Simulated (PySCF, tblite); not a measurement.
# C₄H₆Ge₂O+ (doublet): geometry, infrared bands and EPR parameters

What infrared bands and EPR parameters should C₄H₆Ge₂O+ (doublet) (`C#[C][Ge@@H]([C]=[CH+])[O][GeH3]`) show?

The runs use tblite 0.8.0 and PySCF 2.14.0, with density-fitted response routines of our own; the level of theory stands in each step. All values are computed, except where a source is named. Atoms are numbered from 0 throughout.

## 1. The starting structure

13 atoms, charge 1, multiplicity 2; geometry from: force field or distance geometry start.

Bonds of the start (Å): C0–C1 1.20, C1–Ge2 1.92, Ge2–C3 1.92, C3–C4 1.32, Ge2–O5 1.77, O5–Ge6 1.79, C0–H7 1.08, Ge2–H8 1.56, C4–H9 1.08, Ge6–H10 1.55, Ge6–H11 1.54, Ge6–H12 1.54.

## 2. Geometry optimisation with GFN2-xTB

Job settings and geometry (Å):

```
{"job": {"kind": "relax", "xc": "GFN2-xTB", "basis": "xTB"}, "charge": 1, "multiplicity": 2}
C     -0.877800     1.817600    -1.554000
C     -0.768400     1.116300    -0.591900
Ge    -0.579500     0.009900     0.964100
C     -2.111200    -1.139800     1.107500
C     -2.403800    -1.915000     0.083400
O      0.892100    -0.959600     0.859000
Ge     2.255100    -0.072600     0.108800
H     -0.983800     2.457500    -2.415600
H     -0.449100     0.878800     2.255300
H     -2.895800    -2.633100    -0.551100
H      3.351700    -1.101900    -0.273400
H      2.792300     0.913500     1.164000
H      1.773800     0.629000    -1.173900
```

Run with:

```console
$ OMP_NUM_THREADS=1 python probes_run.py task.json out
```

One launch serves the whole session: the jobs run in the order shown.

Standard output:

```text
step      E/eV     max force
  0    -513.08064    7.218
  1    -512.94166   13.673
  2    -513.54862    2.808
  3    -513.62589    1.291
  4    -513.66365    3.326
  5    -513.75113    1.100
  6    -513.80546    0.944
  7    -513.86583    1.615
  8    -513.90656    1.581
  9    -513.96435    0.557
 10    -513.99810    0.708
 11    -514.04561    0.694
 12    -514.08828    0.957
 13    -514.12476    0.587
 14    -514.15410    0.669
 15    -514.18219    1.108
 16    -514.21344    0.737
 17    -514.24204    0.478
 18    -514.26172    0.456
 19    -514.27475    0.470
 20    -514.28835    0.378
 21    -514.30104    0.383
 22    -514.31148    0.327
 23    -514.32287    0.456
 24    -514.34001    0.428
 25    -514.35176    0.371
 26    -514.35918    0.240
 27    -514.36735    0.530
 28    -514.37477    0.322
 29    -514.38155    0.197
 30    -514.38421    0.153
 31    -514.38677    0.120
 32    -514.38856    0.150
 33    -514.39128    0.227
 34    -514.39497    0.268
 35    -514.39987    0.227
 36    -514.40402    0.147
 37    -514.40674    0.141
 38    -514.40918    0.163
 39    -514.41233    0.219
 40    -514.41676    0.215
 41    -514.42277    0.310
 42    -514.42951    0.315
 43    -514.43580    0.232
 44    -514.44206    0.255
 45    -514.44970    0.250
 46    -514.45606    0.300
 47    -514.45917    0.601
 48    -514.46384    0.194
 49    -514.46821    0.285
 50    -514.47352    0.464
 51    -514.47866    0.429
 52    -514.48269    0.187
 53    -514.48432    0.091
 54    -514.48531    0.091
 55    -514.48709    0.128
 56    -514.48924    0.144
 57    -514.49186    0.149
 58    -514.49370    0.095
 59    -514.49479    0.227
 60    -514.49553    0.127
 61    -514.49640    0.075
 62    -514.49743    0.102
 63    -514.49882    0.111
 64    -514.49989    0.105
 65    -514.50054    0.061
 66    -514.50093    0.048
 67    -514.50143    0.050
 68    -514.50213    0.096
 69    -514.50298    0.118
 70    -514.50374    0.093
 71    -514.50429    0.054
 72    -514.50469    0.062
 73    -514.50509    0.085
 74    -514.50556    0.076
 75    -514.50599    0.075
 76    -514.50623    0.076
 77    -514.50636    0.035
 78    -514.50646    0.052
 79    -514.50671    0.077
 80    -514.50705    0.082
 81    -514.50750    0.095
 82    -514.50793    0.073
 83    -514.50826    0.059
 84    -514.50853    0.067
 85    -514.50878    0.078
 86    -514.50901    0.089
 87    -514.50924    0.080
 88    -514.50956    0.057
 89    -514.51009    0.096
 90    -514.51084    0.123
 91    -514.51161    0.106
 92    -514.51224    0.086
 93    -514.51264    0.039
 94    -514.51285    0.036
 95    -514.51313    0.042
 96    -514.51354    0.061
 97    -514.51402    0.052
 98    -514.51445    0.061
 99    -514.51480    0.045
100    -514.51504    0.049
101    -514.51528    0.042
102    -514.51571    0.049
103    -514.51627    0.106
104    -514.51668    0.122
105    -514.51674    0.080
106    -514.51754    0.173
107    -514.51787    0.066
108    -514.51824    0.060
109    -514.51844    0.060
110    -514.51856    0.055
111    -514.51872    0.049
112    -514.51889    0.022
113    -514.51904    0.023
114    -514.51917    0.023
115    -514.51925    0.018
116    -514.51929    0.011
117    -514.51930    0.006
```

Step by step: (not every step is listed) (the energy doesn't fall at every step)

```csv
step,energy from step 0 (eV),largest force (eV/Å)
0,0.0000,7.2179
1,0.1390,13.6732
2,-0.4680,2.8078
3,-0.5453,1.2906
4,-0.5830,3.3259
5,-0.6705,1.0999
6,-0.7248,0.9442
7,-0.7852,1.6146
8,-0.8259,1.5808
18,-1.1811,0.4558
28,-1.2941,0.3219
38,-1.3285,0.1629
48,-1.3832,0.1944
58,-1.4131,0.0949
68,-1.4215,0.0961
78,-1.4258,0.0522
88,-1.4289,0.0568
98,-1.4338,0.0613
108,-1.4376,0.0604
112,-1.4383,0.0225
113,-1.4384,0.0227
114,-1.4385,0.0228
115,-1.4386,0.0184
116,-1.4386,0.0114
117,-1.4387,0.0058
```

Close pairs (by a distance rule), those that changed most:

```csv
bond,before (Å),after (Å),change (Å)
C3–C4,1.317,1.207,-0.110
Ge6–H10,1.552,1.498,-0.053
O5–Ge6,1.791,1.744,-0.047
Ge2–H8,1.562,1.522,-0.040
Ge6–H12,1.539,1.515,-0.024
Ge2–C3,1.921,1.898,-0.023
C0–H7,1.078,1.058,-0.021
C4–H9,1.077,1.057,-0.020
```

The final coordinates are the input of the step that follows.

## 3. Infrared spectrum with GFN2-xTB

Job settings and geometry (Å):

```
{"job": {"kind": "ir", "xc": "GFN2-xTB", "basis": "xTB"}, "charge": 1, "multiplicity": 2}
C     -1.518362     2.483182    -1.569382
C     -1.205751     1.671242    -0.735368
Ge    -0.724604     0.358811     0.556807
C     -1.637290    -1.298759     0.408853
C     -2.229781    -2.345325     0.307118
O      1.004514     0.126212     0.414381
Ge     2.645399    -0.429729     0.212709
H     -1.814214     3.158257    -2.328278
H     -0.805112     0.941648     1.960636
H     -2.753781    -3.255613     0.184768
H      2.627374    -1.927915     0.201439
H      3.325625     0.217542     1.409520
H      3.081596     0.300932    -1.040930
```

Standard output:

```text
mode    cm-1     km/mol
  1      35.2      0.17
  2      40.6      1.40
  3      57.0      4.08
  4      68.5      0.87
  5     117.6      3.08
  6     144.1     11.66
  7     200.7      2.43
  8     237.3      3.37
  9     251.0      3.39
 10     265.0     26.12
 11     291.2     14.97
 12     406.1      7.72
 13     443.4      8.41
 14     469.9      8.99
 15     487.5     20.37
 16     512.5     40.39
 17     537.4      5.39
 18     585.8      0.81
 19     633.8     12.26
 20     651.6      9.27
 21     664.7     23.16
 22     669.2     43.84
 23     676.5     89.99
 24     688.7     59.18
 25     752.4     33.27
 26    1753.0     12.68
 27    1792.4    222.48
 28    1840.6     69.56
 29    2007.5    104.12
 30    2092.6    171.74
 31    2138.2    203.19
 32    3286.2    221.31
 33    3297.7    101.68
```

The strongest bands and the atoms that carry them (share of the mass-weighted mode):

```csv
cm⁻¹,km/mol,atoms
676,90.0,"H9 64 %, H7 17 %, C4 13 %"
1792,222.5,H11 92 %
1841,69.6,H12 91 %
2008,104.1,H10 94 %
2093,171.7,"C1 31 %, C3 23 %, C0 21 %, C4 15 %"
2138,203.2,"C3 31 %, C1 23 %, C4 20 %, C0 15 %"
3286,221.3,"H7 84 %, C0 12 %"
3298,101.7,"H9 83 %, C4 12 %"
```

## 4. EPR parameters: B3LYP/def2-TZVP-core+pcH-1

The job, as its differences from that of step 3:

```diff
@@ -1,2 +1,2 @@
-{"job": {"kind": "ir", "xc": "GFN2-xTB", "basis": "xTB"}, "charge": 1, "multiplicity": 2}
+{"job": {"kind": "epr", "basis": "pcH-1"}, "charge": 1, "multiplicity": 2}
 C     -1.518362     2.483182    -1.569382
```

Method: UKS B3LYP, def2-TZVP-core on Ge, pcH-1 on C H O, non-relativistic, mean-field spin-orbit, GIAO.

Standard output:

```text
UKS, coarse grid
  cycle   1  E = -4384.64444142  |g| = 2.00e+00
  cycle   2  E = -4383.77101803  |g| = 1.99e+00
  cycle   3  E = -4384.40639042  |g| = 1.18e+00
  cycle   4  E = -4384.85512842  |g| = 4.49e-01
  cycle   5  E = -4384.83804028  |g| = 3.84e-01
  cycle   6  E = -4384.92022895  |g| = 1.87e-01
  cycle   7  E = -4384.93236989  |g| = 1.41e-01
  cycle   8  E = -4384.94390908  |g| = 5.59e-02
  cycle   9  E = -4384.94549738  |g| = 2.78e-02
  cycle  10  E = -4384.94575125  |g| = 2.08e-02
  cycle  11  E = -4384.94603482  |g| = 8.11e-03
  cycle  12  E = -4384.94609407  |g| = 4.42e-03
  cycle  13  E = -4384.94612453  |g| = 2.48e-03
  cycle  14  E = -4384.94614011  |g| = 2.03e-03
  cycle  15  E = -4384.94616934  |g| = 1.47e-03
  cycle  16  E = -4384.94618008  |g| = 1.22e-03
  cycle  17  E = -4384.94619188  |g| = 1.10e-03
  cycle  18  E = -4384.94621468  |g| = 9.43e-04
  cycle  19  E = -4384.94622434  |g| = 9.40e-04
UKS, final grid
  cycle   1  E = -4384.94615579  |g| = 1.87e-03
  cycle   2  E = -4384.94613600  |g| = 7.30e-03
  cycle   3  E = -4384.94616443  |g| = 1.05e-03
  cycle   4  E = -4384.94616620  |g| = 6.26e-04
  cycle   5  E = -4384.94617912  |g| = 5.05e-04
  cycle   6  E = -4384.94619311  |g| = 8.71e-04
  cycle   7  E = -4384.94619686  |g| = 6.20e-04
  cycle   8  E = -4384.94619711  |g| = 4.15e-04
  cycle   9  E = -4384.94619736  |g| = 2.27e-04
  cycle  10  E = -4384.94619756  |g| = 2.00e-04
  cycle  11  E = -4384.94619753  |g| = 2.61e-04
  cycle  12  E = -4384.94619762  |g| = 9.26e-05
  cycle  13  E = -4384.94619763  |g| = 3.36e-05
  cycle  14  E = -4384.94619763  |g| = 2.93e-05
E = -4384.94619763 Eh   <S^2> = 0.7561 (exact 0.7500)
g shifts (ppm)      1          2          3
  rmc          -213       -213       -213
  gc             18         35         41
  oz_so         940      19245      55964
  total         748      19079      55805
hyperfine (MHz)  atom isotope    a_iso     a_fc   dipolar eigenvalues
    0   13C       9.82       9.72    -13.10     -9.74     22.85
    1   13C      42.72      42.61    -12.51    -11.80     24.31
    2  73Ge      22.36      22.61     -1.74      0.67      1.07
    3   13C      11.46      11.37     -7.11     -6.29     13.39
    4   13C       3.81       4.04     -8.07     -6.19     14.26
    5   17O     -40.28     -32.51   -123.08     61.47     61.61
    6  73Ge      23.49      24.03     -4.93      2.38      2.54
    7    1H      -7.89      -7.92     -5.59     -1.65      7.24
    8    1H     236.91     236.88     -2.47     -1.14      3.61
    9    1H      -5.58      -5.54     -3.63     -1.12      4.76
   10    1H     -10.59     -10.64     -1.87     -1.31      3.18
   11    1H     171.28     171.23     -2.74     -1.40      4.14
   12    1H     206.61     206.57     -2.75     -0.84      3.59
```

Wall time 8.5 min (1 thread of Arm Neoverse V1, shared host); peak memory 1.4 GiB.

Principal g values 2.00307, 2.02140, 2.05812; g(iso) = 2.02753, against 2.00232 for a free electron.

Mean a(iso) over the nuclei that a row names, and the largest dipolar term of the row (other rows stand at the frozen geometry):

```csv
nuclei,isotope,a(iso) (MHz),"a(iso) (G, at g = 2.0023)",largest dipolar term (MHz)
H8,1H,236.9,84.5,3.6
"H10, H11, H12",1H,122.4,43.7,4.1
O5,17O,-40.3,-14.4,-123.1
"C1, C3",13C,27.1,9.7,24.3
Ge6,73Ge,23.5,8.4,-4.9
Ge2,73Ge,22.4,8.0,-1.7
"C0, C4",13C,6.8,2.4,22.8
"H7, H9",1H,-6.7,-2.4,7.2
```

Mulliken spin populations:

C0 0.11; C1 0.12; Ge2 -0.03; C3 0.07; C4 0.07; O5 0.40; Ge6 -0.01; H7 0.00; H8 0.11; H9 0.00; H10 -0.01; H11 0.08; H12 0.09

In first order the couplings over 0.8 MHz of 1H give 24 distinct lines over 220.4 G, if the averaged nuclei exchange fast; the same motion can average rows kept apart here too.

Orbitals, density, ELF and potential are computed afterwards from the orbital file.

ELF in a plane through or near 3 of the atoms.

Ten even steps from '0' (0.00) to '9' (1.00):
```
0000000000000000000000000000
0000000000000000000000000000
0000000000000000000000000000
0000004762000000000000000000
0000039997321000000000000000
0000027974664200000000000000
0000014613885300001441000000
0000013687466200002784100000
0000002466786114522334200000
0000000013432147761761210000
0000000000232137751452200000
0000000246787301103899610000
0000001477547510005999820000
0000002575687630003998400000
0000001572366520000010000000
0000001899963200000000000000
0000000899830000000000000000
0000000012000000000000000000
0000000000000000000000000000
0000000000000000000000000000
```
The map spans 12.1 Å across and 12.5 Å up, centred on the molecule. Atoms in the plane (x, y in Å): C0 (-2.2, 2.5), C4 (-1.7, -2.7), Ge6 (2.7, 0.1).

On the surface of density 0.002 e/bohr³ the electrostatic potential runs from 3.14 V near C4 to 5.62 V near Ge2.

The spin density lies nearest to O5 34 %; C0, C1 about 10 % each; H8, H12 about 10 % each; H11 8 %.

## 5. Results

| quantity | value |
| --- | --- |
| strongest single infrared mode (GFN2-xTB) | 1792 cm⁻¹, 222 km/mol |
| zero-point energy (GFN2-xTB) | 40.2 kcal/mol |
| g(iso) (B3LYP) | 2.02753 |
| ⟨S²⟩ | 0.756 (exact 0.75) |
| largest a(iso) (averaged by class) | 1H on H8, 236.9 MHz |

The optimisation took 117 steps and gained 1.439 eV; among the close pairs (by a distance rule), C3–C4 changed most, from 1.317 to 1.207 Å. The frame itself reshapes: Ge2···Ge6 goes from 2.96 to 3.48 Å. No mode is imaginary among the 33: a minimum at this level. The strongest single mode, at 1792 cm⁻¹, moves mainly H11. GFN2-xTB is a fitted tight-binding method: band positions and strengths are rough. Its intensities can rank the bands wrongly. The largest share of the spin, 0.40 e, sits on O5. The isotropic g lies 25.2 ppt above the free-electron value. The hyperfine terms hold no scalar relativity, which the heavier nuclei need. The conformer search found further structures of the same energy, which may be mirror or relabelled copies of this one.
